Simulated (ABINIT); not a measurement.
# MoSe (P3m1) in ABINIT: settings compared

Aim: see how the results for MoSe move with the level of theory and the settings. Levels: AM05, LDA, r2SCAN. Tasks: single point.

Everything below comes from runs of ABINIT 10.8.3 (patched build). Logs are shortened: lines on timing, memory, paths and dates and some standing lists are left out, and cuts for length are marked. The log counts tension as positive stress, the text compression.

## Step 1: The crystal as given

The structure is trigonal, space group P3m1 (No. 156). Conventional cell: a = 3.471 Å, b = 3.471 Å, c = 4.373 Å, α = 90.00°, β = 90.00°, γ = 120.00°. Around Mo (site symmetry 3m) lie 3 Se at 2.04 Å. Se (site symmetry 3m) is surrounded by 3 Mo at 2.04 Å.

The cell was built by a generator and needn't be a form met in nature.

## Step 2: Single point, AM05

File run.abi:

```
pp_dirpath "./"
pseudos "Mo.GGA_PBE-JTH.xml, Se.GGA_PBE-JTH.xml"

acell 3*1.0 Angstrom
rprim
     3.4706685900     0.0000000000     0.0000000000
    -1.7353343000     3.0056871700     0.0000000000
     0.0000000000     0.0000000000     4.3727953400
ntypat 2
znucl 42 34
natom 2
typat 1 2
xred
     0.6666666700     0.3333333300     0.0254445500
     0.3333333300     0.6666666700     0.1184304700

ecut 13.0
pawecutdg 26.0
pawxcdev 0
pawovlp 30

kptopt 1
ngkpt 7 7 4
nshiftk 1
shiftk 0.0 0.0 0.0

ixc -120135

nband 14
occopt 3
tsmear 0.05 eV

nstep 100
tolvrs 1.0e-9

iomode 3
prtwf 0
prtden 0
prteig 0
prtebands 0
enunit 2
prtvol 2
```

Potentials or basis: JTH PAW PBE v2.0.

Launch:

```sh
$ abinit run.abi > log 2>&1
```

run.abo:

```text
.Version 10.8.3 of ABINIT
 Symmetries : space group P3 m 1 (#156); Bravais hP (primitive hexag.)
================================================================================
 Values of the parameters that define the memory need of the present run
     intxc =       0    ionmov =       0      iscf =      17    lmnmax =      18
     lnmax =       6     mgfft =      30  mpssoang =       3    mqgrid =    3001
     natom =       2  nloc_mem =       2    nspden =       1   nspinor =       1
    nsppol =       1      nsym =       6    n1xccc =       1    ntypat =       2
    occopt =       3   xclevel =       2
       mpw =         701          nfft =       17280          nkpt =          28
 PAW method is used; the additional fine FFT grid is defined by:
   mgfftf=        40    nfftf =     40960
================================================================================
================================================================================

--------------------------------------------------------------------------------
------------- Echo of variables that govern the present computation ------------
--------------------------------------------------------------------------------
 -outvars: echo values of preprocessed input variables --------
            acell      1.8897261259E+00  1.8897261259E+00  1.8897261259E+00 Bohr
              amu      9.59400000E+01  7.89600000E+01
             ecut      1.30000000E+01 Hartree
           enunit           2
              ixc     -120135
         kptrlatt        7    0    0      0    7    0      0    0    4
          kptrlen      3.30535424E+01
            natom           2
            nband          14
            ngfft          24      24      30
          ngfftdg          32      32      40
             nkpt          28
            nstep         100
             nsym           6
           ntypat           2
           occopt           3
        pawecutdg      2.60000000E+01 Hartree
          pawovlp      3.0000000000E+01
         pawxcdev           0
           prtden           0
        prtebands           0
           prteig           0
           prtvol           2
            prtwf           0
            rprim      3.4706685900E+00  0.0000000000E+00  0.0000000000E+00
                      -1.7353343000E+00  3.0056871700E+00  0.0000000000E+00
                       0.0000000000E+00  0.0000000000E+00  4.3727953400E+00
          spgroup         156
           tolvrs      1.00000000E-09
           tsmear      1.83746611E-03 Hartree
            typat      1  2
           useylm           1
           xangst      1.7353342933E+00  1.0018957193E+00  1.1126380967E-01
                      -3.3333334881E-09  2.0037914427E+00  5.1787220733E-01
            xcart      3.2793065513E+00  1.8933085162E+00  2.1025812800E-01
                      -6.2990873787E-09  3.7866170401E+00  9.7863664007E-01
             xred      6.6666666600E-01  3.3333333200E-01  2.5444550000E-02
                       3.3333333267E-01  6.6666666533E-01  1.1843047000E-01
            znucl       42.00000   34.00000

================================================================================

 chkinp: Checking input parameters for consistency.

================================================================================
== DATASET  1 ==================================================================

--- !DatasetInfo
iteration_state: {dtset: 1, }
dimensions: {natom: 2, nkpt: 28, mband: 14, nsppol: 1, nspinor: 1, nspden: 1, mpw: 701, }
cutoff_energies: {ecut:  13.0, pawecutdg:  26.0, }
electrons: {nelect:   2.00000000E+01, charge:   0.00000000E+00, occopt:   3.00000000E+00, tsmear:   1.83746611E-03, }
meta: {optdriver: 0, ionmov: 0, optcell: 0, iscf: 17, paral_kgb: 0, }
...

 Real(R)+Recip(G) space primitive vectors, cartesian coordinates (Bohr,Bohr^-1):
 R(1)=  6.5586131  0.0000000  0.0000000  G(1)=  0.1524713  0.0880293  0.0000000
 R(2)= -3.2793066  5.6799256  0.0000000  G(2)=  0.0000000  0.1760586  0.0000000
 R(3)=  0.0000000  0.0000000  8.2633856  G(3)=  0.0000000  0.0000000  0.1210158
 Unit cell volume ucvol=  3.0783123E+02 bohr^3
 Angles (23,13,12)=  9.00000000E+01  9.00000000E+01  1.20000000E+02 degrees

 Coarse grid specifications (used for wave-functions):

 getcut: wavevector=  0.0000  0.0000  0.0000  ngfft=  24  24  30
[... 216 lines left out ...]
   0.12175    0.16367    0.19634    0.35211    0.38763    0.42895
      occupation numbers for kpt#   2
   2.00000    2.00000    2.00000    2.00000    2.00000    2.00000    2.00000    2.00000
   2.00000    1.22521    0.00000    0.00000    0.00000    0.00000
 kpt#   3, nband= 14, wtk=  0.03061, kpt=  0.2857  0.0000  0.0000 (reduced coord)
  -2.04156   -1.12004   -1.11371   -1.08549   -0.37151   -0.08112   -0.02283   -0.00418
   0.12116    0.15711    0.21506    0.29253    0.34377    0.37087
      occupation numbers for kpt#   3
   2.00000    2.00000    2.00000    2.00000    2.00000    2.00000    2.00000    2.00000
[... 136 lines left out ...]
      occupation numbers for kpt#  26
   2.00000    2.00000    2.00000    2.00000    2.00000    2.00000    2.00000    2.00000
   2.00000    0.60099    0.00021    0.00000    0.00000    0.00000
 kpt#  27, nband= 14, wtk=  0.03061, kpt=  0.4286  0.1429  0.5000 (reduced coord)
  -2.04118   -1.12446   -1.11611   -1.08511   -0.34713   -0.06337   -0.00908    0.01939
   0.11674    0.15232    0.18808    0.25271    0.27282    0.33799
      occupation numbers for kpt#  27
   2.00000    2.00000    2.00000    2.00000    2.00000    2.00000    2.00000    2.00000
   2.00000    1.99738    0.00001    0.00000    0.00000    0.00000
 kpt#  28, nband= 14, wtk=  0.03061, kpt=  0.2857  0.2857  0.5000 (reduced coord)
  -2.04115   -1.12353   -1.11776   -1.08505   -0.34411   -0.03373   -0.03108    0.01342
   0.09055    0.15782    0.19622    0.25855    0.29186    0.32804
      occupation numbers for kpt#  28
   2.00000    2.00000    2.00000    2.00000    2.00000    2.00000    2.00000    2.00000
   2.00000    1.94889    0.00000    0.00000    0.00000    0.00000
 Fermi (or HOMO) energy (eV) =   4.47648   Average Vxc (eV)=  -9.79568
 Eigenvalues (   eV  ) for nkpt=  28  k points:
 kpt#   1, nband= 14, wtk=  0.00510, kpt=  0.0000  0.0000  0.0000 (reduced coord)
 -55.56805  -30.25669  -30.25669  -29.56019  -10.99331   -1.97737   -1.97737   -0.14860
   3.69808    4.56729    4.56729    8.93141   11.62687   12.74846
 kpt#   2, nband= 14, wtk=  0.03061, kpt=  0.1429  0.0000  0.0000 (reduced coord)
 -55.56364  -30.32599  -30.27187  -29.55299  -10.71859   -2.11854   -1.60630   -0.14884
   3.31311    4.45357    5.34269    9.58145   10.54805   11.67229
 kpt#   3, nband= 14, wtk=  0.03061, kpt=  0.2857  0.0000  0.0000 (reduced coord)
 -55.55371  -30.47775  -30.30570  -29.53776  -10.10929   -2.20734   -0.62114   -0.11373
   3.29684    4.27524    5.85212    7.96002    9.35452   10.09179
 kpt#   4, nband= 14, wtk=  0.03061, kpt=  0.4286  0.0000  0.0000 (reduced coord)
 -55.54573  -30.59594  -30.33276  -29.52590   -9.64438   -2.02625    0.18058    0.42259
   3.68850    4.30591    4.36638    6.98164    7.19484   10.04063
 kpt#   5, nband= 14, wtk=  0.03061, kpt=  0.1429  0.1429  0.0000 (reduced coord)
 -55.55647  -30.42845  -30.30442  -29.54197  -10.27303   -2.17901   -1.02091   -0.07623
   3.26380    4.19341    6.03527    8.32987    9.95723   10.13631
 kpt#   6, nband= 14, wtk=  0.06122, kpt=  0.2857  0.1429  0.0000 (reduced coord)
 -55.54751  -30.54740  -30.35036  -29.52848   -9.72753   -1.91945   -0.44072    0.41007
[... 52 lines left out ...]
 kpt#  24, nband= 14, wtk=  0.03061, kpt=  0.4286  0.0000  0.5000 (reduced coord)
 -55.54561  -30.59528  -30.33244  -29.53070   -9.59249   -2.06070   -0.25441    0.41624
   4.20759    4.22793    4.70899    6.98636    7.32765    9.21484
 kpt#  25, nband= 14, wtk=  0.03061, kpt=  0.1429  0.1429  0.5000 (reduced coord)
 -55.55635  -30.42796  -30.30406  -29.54706  -10.20537   -2.12175   -1.17148   -0.59024
   3.98416    4.54613    5.54355    8.75700    9.35693   10.74076
 kpt#  26, nband= 14, wtk=  0.06122, kpt=  0.2857  0.1429  0.5000 (reduced coord)
 -55.54739  -30.54677  -30.34997  -29.53331   -9.67182   -1.87953   -0.84280    0.26458
   3.80825    4.51873    4.93443    7.15058    8.39238    9.33901
 kpt#  27, nband= 14, wtk=  0.03061, kpt=  0.4286  0.1429  0.5000 (reduced coord)
 -55.54339  -30.59820  -30.37082  -29.52731   -9.44588   -1.72428   -0.24705    0.52763
   3.17658    4.14475    5.11797    6.87651    7.42378    9.19713
 kpt#  28, nband= 14, wtk=  0.03061, kpt=  0.2857  0.2857  0.5000 (reduced coord)
 -55.54241  -30.57268  -30.41570  -29.52580   -9.36359   -0.91787   -0.84568    0.36517
   2.46403    4.29443    5.33949    7.03560    7.94181    8.92637
 Total charge density [el/Bohr^3]
)     Maximum=    1.3313E+00  at reduced coord.    0.6563    0.3125    0.0250
)Next maximum=    1.3313E+00  at reduced coord.    0.6875    0.3438    0.0250
)     Minimum=   -1.6039E-02  at reduced coord.    0.3125    0.6563    0.1250
)Next minimum=   -1.6039E-02  at reduced coord.    0.3438    0.6563    0.1250
   Integrated=    2.0000E+01

--- !EnergyTerms
iteration_state     : {dtset: 1, }
comment             : Components of total free energy in Hartree
kinetic             :  1.40972998151608E+01
hartree             :  2.62833405136601E+01
xc                  : -1.02883064550557E+01
Ewald energy        : -4.87832894485604E+01
psp_core            :  3.82688750803214E+00
local_psp           : -7.52222241907403E+01
PAW spherical_terms :  1.19463399179376E+01
internal            : -7.81399523395658E+01
'-kT*entropy'       : -1.32982300563592E-03
total_energy        : -7.81412821625714E+01
total_energy_eV     : -2.12633261068192E+03
...

--- !EnergyTermsDC
iteration_state     : {dtset: 1, }
comment             : '"Double-counting" decomposition of free energy'
band_energy         : -1.10588149657233E+01
Ewald energy        : -4.87832894485604E+01
psp_core            :  3.82688750803214E+00
xc_dc               : -2.76800154787123E+01
PAW spherical_terms :  5.55527933344222E+00
internal            : -7.81399530515216E+01
'-kT*entropy'       : -1.32982300563592E-03
total_energy_dc     : -7.81412828745273E+01
total_energy_dc_eV  : -2.12633263005522E+03
...

--- !EnergyTermsWithPAWCore
iteration_state     : {dtset: 1, }
comment             : 'Components of total free energy, including PAW core contributions'
Total energy        : -6.47189943609675E+03
Total energy DC     : -6.47189943680871E+03
Total energy (eV)   : -1.76109355300775E+05
Total energy DC (eV): -1.76109355320149E+05
...

 Cartesian components of stress tensor (hartree/bohr^3)
  sigma(1 1)= -3.36522193E-03  sigma(3 2)=  0.00000000E+00
  sigma(2 2)= -3.36522194E-03  sigma(3 1)=  0.00000000E+00
  sigma(3 3)= -5.56498949E-05  sigma(2 1)=  1.50823252E-11

-Cartesian components of stress tensor (GPa)         [Pressure=  6.6551E+01 GPa]
- sigma(1 1)= -9.90082473E+01  sigma(3 2)=  0.00000000E+00
- sigma(2 2)= -9.90082478E+01  sigma(3 1)=  0.00000000E+00
- sigma(3 3)= -1.63727643E+00  sigma(2 1)=  4.43737328E-07

== END DATASET(S) ==============================================================
================================================================================

 -outvars: echo values of variables after computation  --------
            acell      1.8897261259E+00  1.8897261259E+00  1.8897261259E+00 Bohr
           etotal     -7.8141282875E+01
            fcart      8.6051491284E-26 -1.4904555468E-25 -1.1831737223E-01
                      -8.6051491284E-26  1.4904555468E-25  1.1831737223E-01
            rprim      3.4706685900E+00  0.0000000000E+00  0.0000000000E+00
                      -1.7353343000E+00  3.0056871700E+00  0.0000000000E+00
                       0.0000000000E+00  0.0000000000E+00  4.3727953400E+00
           strten     -3.3652219255E-03 -3.3652219433E-03 -5.5649894900E-05
                       0.0000000000E+00  0.0000000000E+00  1.5082325231E-11
           xangst      1.7353342933E+00  1.0018957193E+00  1.1126380967E-01
                      -3.3333334881E-09  2.0037914427E+00  5.1787220733E-01
             xred      6.6666666600E-01  3.3333333200E-01  2.5444550000E-02
                       3.3333333267E-01  6.6666666533E-01  1.1843047000E-01
 Calculation completed.
```

It took 16 s on 1 thread of AMD EPYC 7R43 (Zen 3), shared host; peak memory 0.09 GiB.

Results:

| Item | Value |
| --- | --- |
| Free energy | -2126.3326 eV |
| Pressure | 66.6 GPa |
| Largest force | 6.084 eV/Å |
| Band gap on the k mesh | none (metal or under the smearing width) |

Forces on the atoms (eV/Å):
```
Mo   0.000  0.000 -6.084
Se   0.000  0.000  6.084
```

Stress tensor (GPa, compression positive):
```
99.01  0.00  0.00
 0.00 99.01  0.00
 0.00  0.00  1.64
```

Caveat: the pressure on the cell as given is tens of GPa; the PAW data sets were made with another functional, which shifts forces and pressure a little; this functional lacks dispersion, which binds the layers, so the pressure and a relaxed spacing across them are unreliable; the atomic spheres overlap.

## Step 3: Single point, LDA

Changes to run.abi since step 2:

```diff
@@ -1,3 +1,3 @@
 pp_dirpath "./"
-pseudos "Mo.GGA_PBE-JTH.xml, Se.GGA_PBE-JTH.xml"
+pseudos "Mo.upf, Se.upf"
 
@@ -16,6 +16,3 @@
 
-ecut 13.0
-pawecutdg 26.0
-pawxcdev 0
-pawovlp 30
+ecut 43.0
 
@@ -26,10 +23,10 @@
 
-ixc -120135
+ixc 7
 
-nband 14
+nband 19
 occopt 3
-tsmear 0.05 eV
+tsmear 0.00183747
 
 nstep 100
-tolvrs 1.0e-9
+tolvrs 1.0e-10
 
@@ -41,2 +38 @@
 enunit 2
-prtvol 2
```

Potentials or basis: PseudoDojo NC SR LDA v0.4.1 standard.

Launch:

```sh
$ abinit run.abi > log 2>&1
```

It took 83 s on 1 thread of AMD EPYC 7R43 (Zen 3), shared host; peak memory 0.1 GiB.

The run converged. Its results:

```
Free energy                                           : -5206.1955 eV
Pressure                                              : 62.3 GPa
Largest force                                         : 5.741 eV/Å
Band gap on the k mesh                                : none (metal or under the smearing width)
Valence electrons inside the program's atomic spheres : Mo 11.07; Se 13.75
```

Forces on the atoms (eV/Å):
```
Mo   0.000  0.000 -5.741
Se   0.000  0.000  5.741
```

Stress tensor (GPa, compression positive):
```
93.50  0.00  0.00
 0.00 93.50  0.00
 0.00  0.00  0.06
```

Levels at points of the mesh, in eV from the Fermi level:
| k point | band 13 | band 14 | band 15 | band 16 | band 17 | band 18 |
| --- | --- | --- | --- | --- | --- | --- |
| (0.00, 0.00, 0.00) | -4.61 | -0.84 | 0.10 | 0.10 | 4.39 | 7.08 |
| (0.00, 0.00, 0.50) | -5.34 | -0.02 | -0.02 | 0.52 | 4.98 | 5.92 |

Caveat: the pressure on the cell as given is tens of GPa; forces of over 1 eV/Å show positions far from the minimum, so gaps and moduli don't describe the material at rest.

## Step 4: Single point, r2SCAN

File run.abi:

```
pp_dirpath "./"
pseudos "42_Mo_14_2.0_2.6_pbe_n_v1.0.psp8, 34_Se_16_1.9_2.1_pbe_n_v1.0.psp8"

acell 6.5586131044 6.558613114 8.2633855916
rprim
     1.0000000000     0.0000000000     0.0000000000
    -0.5000000007     0.8660254034     0.0000000000
     0.0000000000     0.0000000000     1.0000000000
ntypat 2
znucl 42 34
natom 2
typat 1 2
xred
     0.6666666700     0.3333333300     0.0254445500
     0.3333333300     0.6666666700     0.1184304700

ecut 36.0

kptopt 1
ngkpt 7 7 4
nshiftk 1
shiftk 0.0 0.0 0.0

ixc -497498
usekden 1
nc_xccc_gspace 1
boxcutmin 3.0

nband 19
occopt 3
tsmear 0.00183747

nstep 100
tolvrs 1.0e-9

iomode 3
prtwf 0
prtden 0
prteig 0
prtebands 0
```

Potentials or basis: SPMS NC PBE v1.0.

Launch:

```sh
$ abinit run.abi > log 2>&1
```

Wall time 8.2 min (1 thread of Intel Xeon Platinum 8488C (Sapphire Rapids), shared host); peak memory 0.17 GiB.

It converged, with:

```
Free energy                                           : -5059.8418 eV
Pressure                                              : 66.7 GPa
Largest force                                         : 5.960 eV/Å
Band gap on the k mesh                                : none (metal or under the smearing width)
Valence electrons inside the program's atomic spheres : Mo 11.04; Se 13.81
```

Forces in eV/Å, atoms in the order of the input:
```
Mo   0.000  0.000 -5.960
Se   0.000  0.000  5.960
```

Stress tensor (GPa, compression positive):
```
99.53  0.00  0.00
 0.00 99.53  0.00
 0.00  0.00  1.03
```

Levels at points of the mesh, in eV from the Fermi level:
```
           k point  band 12  band 13  band 14  band 15  band 16  band 17  band 18  band 19
(0.00, 0.00, 0.00)    -6.88    -5.00    -0.83     0.07     0.07     4.63     7.54     8.55
(0.00, 0.00, 0.50)    -6.86    -5.74    -0.06    -0.06     0.65     5.29     6.14     8.48
```

Caveat: a meta-GGA on potentials with a model core is unreliable; the pressure on the cell as given is tens of GPa; the potentials were made for another functional, which shifts forces and pressure.

## Step 5: Overview

| level | potentials or basis | cutoff (eV) | fine-grid cutoff | gap on the mesh (eV) | pressure (GPa) | largest force (eV/Å) |
| --- | --- | --- | --- | --- | --- | --- |
| AM05 | JTH PAW PBE v2.0 | 354 | 707.496 eV | none | 66.6 | 6.08 |
| LDA | PseudoDojo NC SR LDA v0.4.1 standard | 1170 | - | none | 62.3 | 5.74 |
| r2SCAN | SPMS NC PBE v1.0 | 980 | - | none | 66.7 | 5.96 |

Alike in all rows: task single point; no spin polarisation; cell as given; k mesh 7 × 7 × 4; smearing fermi-dirac 0.05 eV.

Caveats: the pressure on the cell as given is tens of GPa; the PAW data sets were made with another functional, which shifts forces and pressure a little (some runs); this functional lacks dispersion, which binds the layers, so the pressure and a relaxed spacing across them are unreliable (some runs); the atomic spheres overlap (some runs); forces of over 1 eV/Å show positions far from the minimum, so gaps and moduli don't describe the material at rest (some runs); a meta-GGA on potentials with a model core is unreliable (some runs).

Total energies depend on the potentials used, so only differences within one code and one set of settings carry meaning.
